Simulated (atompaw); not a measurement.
# Lu: generating and testing a PAW (atompaw) potential

Task: generate the file, and judge it by its logarithmic derivatives, its ghosts and its cutoff.

Program: atompaw 4.2.0.5. Reference atom: LDA (PW92), scalar-relativistic, spherical and spin-unpolarised. All values are calculated.

## Step 1: Starting point

Typed settings, in words:

| Item | Value |
| --- | --- |
| element | lutetium (Lu, Z = 71) |
| type | PAW |
| frozen core | [Kr] 4d10 |
| valence charge | 25 |
| reference configuration | 4f14 5s2 5p6 5d1 6s2 6p0 |
| partial waves | 5s (bound): rc 1.65 bohr; 6s (bound): rc 2.15 bohr; 5p (bound): rc 1.95 bohr; 6p (bound, empty): rc 2.15 bohr; 5d (bound): rc 1.95 bohr; 5d channel at 1.35 Ry: rc 2.15 bohr; 4f (bound): rc 1.05 bohr; 4f channel at 0.6 Ry: rc 1.05 bohr |
| local potential | bessel scheme, radius 1.95 bohr |
| core correction | smooth core density matched at 1.80 bohr |
| augmentation charge | gaussian compensation charge, radius 1.75 bohr; PAW radius 2.15 bohr; waves and projectors: custom rrkj vanderbiltortho |

The nodes and maxima of the atom's own shells, from an earlier all-electron run, set the scale for the radii.

All-electron outer shells of the reference configuration (LDA (PW92), scalar-relativistic, ld1.x):

```csv
shell,level (eV),outermost node (bohr),outermost maximum (bohr)
4p,-357.47,0.25,0.47
4d,-191.71,0.23,0.48
5s,-61.20,0.57,1.04
5p,-31.79,0.61,1.19
4f,-9.81,–,0.47
6s,-4.80,1.41,3.00
5d,-1.92,0.68,1.84
6p,-1.40,1.73,4.32
```

## Step 2: The generation run

File Lu.input:

```
Lu 71
LDA-PW scalarrelativistic loggrid 2001 logderivrange -6 5 276
6 6 5 4 0 0
6 1 0
5 2 1
0 0 0
c
c
c
c
v
v
c
c
c
v
v
c
c
v
v
3
2.15 1.75 1.95 1.80
n
n
y
1.35
n
y
0.6
n
custom rrkj vanderbiltortho gaussian
bessel
1.65
2.15
1.95
2.15
1.95
2.15
1.05
1.05
PWSCFOUT
UPFDX 0.0125d0 UPFXMIN -7.d0 UPFZMESH 71.d0
END
```

On the command line:

```bash
atompaw < Lu.input > Lu.log
```

What the program wrote to the file Lu (summary file):

```text
 Completed calculations for Lu (AE)

 Exchange-correlation type: LDA, Perdew-Wang correlation

 Radial integration grid is logarithmic 
 r0 =   9.6007809E-05 h =   6.8165544E-03   n =      2001 rmax =   8.0000000E+01

 Scalar relativistic calculation

 AEatom converged in  32 iterations
   nz     =  71.00
   delta  =       4.762320813610E-15

 All Electron Orbital energies:         
  n  l      occupancy      energy
  1  0      2.0000000E+00 -4.6444882E+03
  2  0      2.0000000E+00 -7.9068460E+02
  3  0      2.0000000E+00 -1.7914495E+02
  4  0      2.0000000E+00 -3.5614427E+01
  5  0      2.0000000E+00 -4.4978540E+00
  6  0      2.0000000E+00 -3.5290857E-01
  2  1      6.0000000E+00 -6.9585002E+02
  3  1      6.0000000E+00 -1.5069130E+02
  4  1      6.0000000E+00 -2.6273432E+01
  5  1      6.0000000E+00 -2.3363026E+00
  6  1      0.0000000E+00 -1.0264083E-01
  3  2      1.0000000E+01 -1.1647539E+02
  4  2      1.0000000E+01 -1.4090436E+01
  5  2      1.0000000E+00 -1.4087368E-01
  4  3      1.4000000E+01 -7.2106742E-01

 Total energy
   Total                    :   -29109.04502878752828

 ---
 Completed calculations for Lu (SC)

 Exchange-correlation type: LDA, Perdew-Wang correlation

 Radial integration grid is logarithmic 
 r0 =   9.6007809E-05 h =   6.8165544E-03   n =      2001 rmax =   8.0000000E+01

 Scalar relativistic calculation

 SCatom converged in   4 iterations
   nz     =  71.00
   delta  =       2.409317568997E-15

 Valence Electron Orbital energies:         
  n  l      occupancy      energy
   5  0      2.0000000E+00 -4.4978540E+00
   6  0      2.0000000E+00 -3.5290857E-01
   5  1      6.0000000E+00 -2.3363026E+00
   6  1      0.0000000E+00 -1.0264083E-01
   5  2      1.0000000E+00 -1.4087368E-01
   4  3      1.4000000E+01 -7.2106742E-01

 Total energy
   Total                    :   -29109.04502872247758
   Valence                  :    -1062.35653028921138

 PAW parameters: 
       lmax =            3
         rc =    2.1580596316952967     
        irc =         1471
   rc_shape =    1.7589249027016014     
    rc_vloc =    1.9616251395366568     
    rc_core =    1.8075466024889932     
   Vloc: truncated form - Vps(r)=A.sin(qr)/r for r<rc
   Projector type: RRKJ pseudization + Vanderbilt ortho.
   Gaussian compensation charge shape with gausstol =   1.0000E-04

 Number of basis functions     8
 No.   n  nodes  l      Energy         Cp coeff         Occ
  1    5    4    0   -0.4497854E+01 -0.5336983E-01  0.2000000E+01
  2    6    5    0   -0.3529086E+00 -0.3382689E+01  0.2000000E+01
  3    5    3    1   -0.2336303E+01 -0.1272210E+01  0.6000000E+01
  4    6    4    1   -0.1026408E+00 -0.1007819E+02  0.0000000E+00
  5    5    2    2   -0.1408737E+00  0.7145080E+02  0.1000000E+01
  6  999    3    2    0.1350000E+01  0.1584861E+01  0.0000000E+00
  7    4    0    3   -0.7210674E+00 -0.1390311E+01  0.1400000E+02
  8  999    1    3    0.6000000E+00 -0.6911309E+01  0.0000000E+00

 Eigenvalues of overlap operator (in the basis of projectors):
    1        5.57359272E-02
    2        9.00031071E-02
    3        2.38310998E-01
    4        3.29931389E+00
    5        1.59520067E+01
    6        5.78847543E+01
    7        1.54249078E+02
    8        3.50408934E+02

 Orbital leakage outside PAW augmentation regions
   orb  is_core?  %out_of_sphere
   1 0    T           0.00
   2 0    T           0.00
   3 0    T           0.00
   4 0    T           0.00
   5 0    F           1.93
   6 0    F          90.23
   2 1    T           0.00
   3 1    T           0.00
   4 1    T           0.00
   5 1    F           7.85
   6 1    F          97.32
   3 2    T           0.00
   4 2    T           0.00
   5 2    F          62.18
   4 3    F           1.14

 Summary of PAW energies
   Total valence energy     :  -1062.35655437228752
   Smooth energy            :    409.49574010943081
   One center               :  -1471.85229448171822
   Smooth kinetic           :    188.11541528743405
   Vloc energy              :    138.70053357408108
   Smooth exch-corr         :    -29.97466546698231
   One-center xc            :   -552.67232119237724
```

Wall time 7.6 s (1 thread of Intel Xeon 6975P-C, shared host).

Partial waves on a coarse radial grid (AE all-electron, PS pseudo):

```tsv
r (bohr)	4f AE	4f PS
0.083	0.0797	0.0008
0.165	0.4114	0.0119
0.248	0.7937	0.0544
0.331	1.0555	0.1477
0.413	1.1731	0.2933
0.496	1.1874	0.4756
0.579	1.1400	0.6552
0.662	1.0619	0.7911
0.744	0.9728	0.8556
0.827	0.8810	0.8482
0.910	0.7928	0.7894
0.992	0.7119	0.7121
1.075	0.6373	0.6373
1.158	0.5700	0.5700
1.240	0.5105	0.5105
1.323	0.4569	0.4569
1.406	0.4092	0.4092
1.488	0.3674	0.3674
1.571	0.3298	0.3298
1.654	0.2965	0.2965
1.737	0.2668	0.2668
1.819	0.2407	0.2407
1.902	0.2172	0.2172
1.985	0.1963	0.1963
2.067	0.1778	0.1778
2.150	0.1610	0.1610
```

## Step 3: Does it scatter like the atom?

Taken from the files of the generation run. The phase is arctan(r·u′/u) with u = r·R, unwrapped, with energies in Ry. A pole is an energy at which the radial function vanishes at the test radius. The pseudo phase is shifted by a multiple of π to meet the all-electron one at the reference energy. Levels narrower than the energy grid can be missing from the poles. The last column is the largest difference on the grid between −1 and +1 Ry.

| channel | radius (bohr) | reference (Ry) | poles AE | poles PS | window around the reference with phases within 0.05 rad (Ry) | largest difference near zero (rad) |
| --- | --- | --- | --- | --- | --- | --- |
| s | 2.16 | -0.35 | -4.23 | -4.23 | the whole range | 0.002 |
| p | 2.16 | -0.10 | -1.69 | -1.69 | below 2.3 | 0.001 |
| d | 2.16 | -0.14 | 1.90 | 1.90 | the whole range | 0.000 |
| f | 2.16 | -0.72 | -0.65 | -0.65 | the whole range | 0.000 |

Phases (rad) along the scan:

```tsv
E (Ry)	s AE	s PS	p AE	p PS
-6.00	1.297	1.297	1.343	1.341
-5.52	1.238	1.238	1.325	1.324
-5.04	1.038	1.038	1.303	1.302
-4.56	-1.164	-1.164	1.271	1.270
-4.08	-1.626	-1.626	1.221	1.219
-3.60	-1.715	-1.715	1.126	1.124
-3.12	-1.762	-1.762	0.864	0.862
-2.64	-1.800	-1.800	-0.433	-0.434
-2.16	-1.836	-1.837	-1.371	-1.371
-1.68	-1.878	-1.878	-1.573	-1.573
-1.20	-1.930	-1.930	-1.663	-1.663
-0.72	-2.001	-2.001	-1.721	-1.721
-0.24	-2.105	-2.105	-1.770	-1.770
0.24	-2.277	-2.277	-1.820	-1.820
0.72	-2.590	-2.591	-1.877	-1.877
1.20	-3.139	-3.143	-1.951	-1.953
1.68	-3.743	-3.749	-2.058	-2.067
2.16	-4.117	-4.123	-2.233	-2.264
2.64	-4.319	-4.324	-2.557	-2.664
3.12	-4.437	-4.443	-3.137	-3.383
3.60	-4.514	-4.520	-3.759	-3.991
4.08	-4.568	-4.574	-4.126	-4.292
4.56	-4.608	-4.616	-4.319	-4.449
```

## Step 4: Plane-wave convergence, by spherical Bessel functions

This step uses the generator's waves and projectors in a separate script. Basis: spherical Bessel functions vanishing at 20 bohr, q² up to the cutoff; potential fixed at the reference.

All-electron valence levels (Ry): 5s -4.4979, 6s -0.3529, 5p -2.3363, 6p -0.1026, 5d -0.1409, 4f -0.7211. The lowest levels of each channel (Ry) by cutoff; the last column sums, over occupied levels, occupation times the distance from the level at 400 Ry. A positive value at high cutoff is not a bound level.

```tsv
cutoff (Ry)	s #1	s #2	p #1	p #2	d #1	f #1	Σ f·Δε (mRy)
8	-4.4045	-0.2982	-2.2006	-0.0784	-0.0207	0.1002	12726.8
18	-4.4957	-0.3501	-2.3334	-0.0958	-0.1334	0.1001	11531.0
35	-4.4977	-0.3528	-2.3362	-0.1025	-0.1408	0.1001	11497.1
55	-4.4978	-0.3529	-2.3363	-0.1026	-0.1409	0.1001	11495.7
90	-4.4978	-0.3529	-2.3363	-0.1026	-0.1409	-0.6116	1531.1
140	-4.4978	-0.3529	-2.3363	-0.1026	-0.1409	-0.7183	37.7
200	-4.4978	-0.3529	-2.3363	-0.1026	-0.1409	-0.7207	4.3
230	-4.4978	-0.3529	-2.3363	-0.1026	-0.1409	-0.7207	3.6
300	-4.4978	-0.3529	-2.3363	-0.1026	-0.1409	-0.7210	0.6
400	-4.4978	-0.3529	-2.3363	-0.1026	-0.1409	-0.7210	0.0
```

The sum stays within 10 mRy from 200 Ry and within 1 mRy from 300 Ry. The sum leaves out empty levels, which can need more. Ghost test: no level below the all-electron spectrum of its channel (s, p, d, f tested).

## Step 5: What came out

| quantity | value |
| --- | --- |
| cutoffs for 10 and 1 mRy, occupied levels | 200 Ry and 300 Ry |
| bound ghosts | none found |
| largest phase difference near zero energy, channels read | 0.002 rad |
| lowest eigenvalue of the overlap (Bessel basis) | 0.085 (s) |
| share of valence orbitals outside the PAW sphere | 5s 2 %, 6s 90 %, 5p 8 %, 6p 97 %, 5d 62 %, 4f 1 % |
| UPF file | written |

In words: The potential is very hard: the looser tolerance needs 200 Ry. The slowest occupied level is 4f: taken alone it needs 180 Ry to come within 1 mRy, against 25 Ry for 5d. It is free of bound ghosts as far as tested. Near zero energy the phases of the channels with partial waves agree within 0.002 rad.
